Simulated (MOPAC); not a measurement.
# C2H4AlN (SMILES C#[C][AlH][NH2]) at AM1 (COSMO water)

What is the energy change on altering one bond length of C2H4AlN at AM1 (COSMO water)? 

Program for the calculation: MOPAC 23.2.5.

1 further run of the same task is left out (set aside as unsound or not needed).

## (1) Starting point

C2H4AlN: 8 atoms, total charge 0, spin state singlet. As SMILES, `C#[C][AlH][NH2]`. The shape comes from GFN2-xTB, which is rough for such elements, and wasn't checked as a minimum.

Bond lengths: C1–C2 1.212 Å, C2–Al3 1.949 Å, Al3–N4 1.779 Å, C1–H5 1.055 Å, Al3–H6 1.533 Å, N4–H7 1.014 Å, N4–H8 1.014 Å. Angles: C1–C2–Al3 178.7°, C2–Al3–N4 125.8°, C2–C1–H5 179.2°, C2–Al3–H6 117.2°, N4–Al3–H6 117.0°, Al3–N4–H7 126.8°, Al3–N4–H8 126.7°, H7–N4–H8 106.5°.

## (2) Energy and gradient at AM1 (COSMO water)

File input.mop:

```
1SCF PRECISE EPS=78.4 GRADIENTS AM1 THREADS=1 AUX(PRECISION=6)
C2H4AlN

C      0.991770     2.137440    -1.129170
C      0.528430     1.265420    -0.427220
Al    -0.190600    -0.125430     0.733520
N     -0.673280    -1.759630     0.223490
H      1.381990     2.902370    -1.742870
H     -0.357590     0.219240     2.217950
H     -0.069500    -2.568380     0.126840
H     -1.611220    -2.071020    -0.002550
```

Command:

```sh
mopac input.mop
```

input.out, cut to the lines that bear on the results:

```text
MOPAC v23.2.5
AM1 CALCULATION RESULTS
[...]
           Empirical Formula: C2 H4 N Al  =     8 atoms
      MOLECULAR POINT GROUP   :   Cs
[...]
     SCF FIELD WAS ACHIEVED
[...]
          FINAL HEAT OF FORMATION =         46.80324 KCAL/MOL =     195.82475 KJ/MOL
          VAN DER WAALS AREA      =        119.72 SQUARE ANGSTROMS
          DIELECTRIC ENERGY       =         -0.20974 EV
          COSMO AREA              =        119.72 SQUARE ANGSTROMS
          COSMO VOLUME            =        104.50 CUBIC ANGSTROMS
          GRADIENT NORM           =        100.77973          =       35.63102 PER ATOM
          IONIZATION POTENTIAL    =          9.187444 EV
          HOMO LUMO ENERGIES (EV) =         -9.187 -0.385
          NO. OF FILLED LEVELS    =         10
          MOLECULAR WEIGHT        =         69.0418         POINT GROUP:  Cs
[...]
                             CARTESIAN COORDINATES
   1    C        0.991770000     2.137440000    -1.129170000
   2    C        0.528430000     1.265420000    -0.427220000
   3   Al       -0.190600000    -0.125430000     0.733520000
   4    N       -0.673280000    -1.759630000     0.223490000
   5    H        1.381990000     2.902370000    -1.742870000
   6    H       -0.357590000     0.219240000     2.217950000
   7    H       -0.069500000    -2.568380000     0.126840000
   8    H       -1.611220000    -2.071020000    -0.002550000
           Empirical Formula: C2 H4 N Al  =     8 atoms
      MOLECULAR POINT GROUP   :   Cs
[...]
              NET ATOMIC CHARGES AND DIPOLE CONTRIBUTIONS
  ATOM NO.   TYPE          CHARGE      No. of ELECS.   s-Pop       p-Pop
    1          C          -0.275618        4.2756     1.28179     2.99383
    2          C          -0.330699        4.3307     1.36672     2.96398
    3         Al           0.825491        2.1745     0.91511     1.25940
    4          N          -0.673310        5.6733     1.50020     4.17311
    5          H           0.218395        0.7816     0.78160
    6          H          -0.142554        1.1426     1.14255
    7          H           0.188588        0.8114     0.81141
    8          H           0.189707        0.8103     0.81029
 DIPOLE           X         Y         Z       TOTAL
 POINT-CHG.    -0.567    -0.965     1.125     1.587
 HYBRID         0.204    -0.248    -1.291     1.330
 SUM           -0.363    -1.213    -0.166     1.277
[...]
 * JOB ENDED NORMALLY *
[...]
```

Wall time 0.02 s (1 thread of Intel Xeon 6975P-C (Granite Rapids), shared host).

## (3) The distorted shape

File calc.mop:

```
EPS=78.4 SINGLET GRADIENTS PRECISE 1SCF AM1 THREADS=1 AUX(PRECISION=6)
gradient of C2H4AlN

C      1.030764     2.213877    -1.190495
C      0.567424     1.341857    -0.488545
Al    -0.151606    -0.048993     0.672195
N     -0.634286    -1.683193     0.162165
H      1.381990     2.902370    -1.742870
H     -0.318596     0.295677     2.156625
H     -0.030506    -2.491943     0.065515
H     -1.572226    -1.994583    -0.063875
```

Command:

```sh
mopac calc.mop
```

calc.out, cut to the lines that bear on the results:

```text
MOPAC v23.2.5
AM1 CALCULATION RESULTS
[...]
           Empirical Formula: C2 H4 N Al  =     8 atoms
      MOLECULAR POINT GROUP   :   Cs
[...]
     SCF FIELD WAS ACHIEVED
[...]
          FINAL HEAT OF FORMATION =         53.64130 KCAL/MOL =     224.43519 KJ/MOL
          VAN DER WAALS AREA      =        119.62 SQUARE ANGSTROMS
          DIELECTRIC ENERGY       =         -0.20030 EV
          COSMO AREA              =        119.62 SQUARE ANGSTROMS
          COSMO VOLUME            =        104.66 CUBIC ANGSTROMS
          GRADIENT NORM           =        222.12693          =       78.53373 PER ATOM
          IONIZATION POTENTIAL    =          9.193029 EV
          HOMO LUMO ENERGIES (EV) =         -9.193 -0.393
          NO. OF FILLED LEVELS    =         10
          MOLECULAR WEIGHT        =         69.0418         POINT GROUP:  Cs
[...]
                             CARTESIAN COORDINATES
   1    C        1.030764000     2.213877000    -1.190495000
   2    C        0.567424000     1.341857000    -0.488545000
   3   Al       -0.151606000    -0.048993000     0.672195000
   4    N       -0.634286000    -1.683193000     0.162165000
   5    H        1.381990000     2.902370000    -1.742870000
   6    H       -0.318596000     0.295677000     2.156625000
   7    H       -0.030506000    -2.491943000     0.065515000
   8    H       -1.572226000    -1.994583000    -0.063875000
           Empirical Formula: C2 H4 N Al  =     8 atoms
      MOLECULAR POINT GROUP   :   Cs
[...]
              NET ATOMIC CHARGES AND DIPOLE CONTRIBUTIONS
  ATOM NO.   TYPE          CHARGE      No. of ELECS.   s-Pop       p-Pop
    1          C          -0.262470        4.2625     1.25704     3.00543
    2          C          -0.323423        4.3234     1.36780     2.95562
    3         Al           0.827535        2.1725     0.91476     1.25771
    4          N          -0.673407        5.6734     1.50021     4.17320
    5          H           0.195195        0.8048     0.80481
    6          H          -0.142111        1.1421     1.14211
    7          H           0.188779        0.8112     0.81122
    8          H           0.189904        0.8101     0.81010
 DIPOLE           X         Y         Z       TOTAL
 POINT-CHG.    -0.681    -1.186     1.302     1.888
 HYBRID         0.226    -0.205    -1.327     1.362
 SUM           -0.454    -1.391    -0.025     1.464
[...]
 * JOB ENDED NORMALLY *
[...]
```

Run time: 0.02 s. Hardware: 1 thread of Intel Xeon 6975P-C (Granite Rapids), shared host.

## (4) Results

Level: AM1 (COSMO water).

| quantity | value |
| --- | --- |
| first shape: dipole moment | 1.28 D |
| first shape: HOMO energy | -9.19 eV |
| first shape: LUMO energy | -0.39 eV |
| first shape: HOMO–LUMO gap | 8.80 eV |
| first shape: heat of formation at this unrelaxed shape | 46.8 kcal/mol |
| first shape: largest force on an atom | 2.707 eV/Å |
| distorted shape: dipole moment | 1.46 D |
| distorted shape: HOMO energy | -9.19 eV |
| distorted shape: LUMO energy | -0.39 eV |
| distorted shape: HOMO–LUMO gap | 8.80 eV |
| distorted shape: heat of formation at this unrelaxed shape | 53.6 kcal/mol |
| distorted shape: largest force on an atom | 6.448 eV/Å |
| energy change with the C1–H5 bond shortened from 1.055 to 0.950 Å | 0.297 eV |

In words: With the C1–H5 bond shortened from 1.055 to 0.950 Å the energy rises by 0.30 eV (6.8 kcal/mol). The first shape isn't relaxed at this level, so the change isn't measured from a minimum. The largest force (first shape) is 2.71 eV/Å: the shape isn't a stationary point for this species at this level.
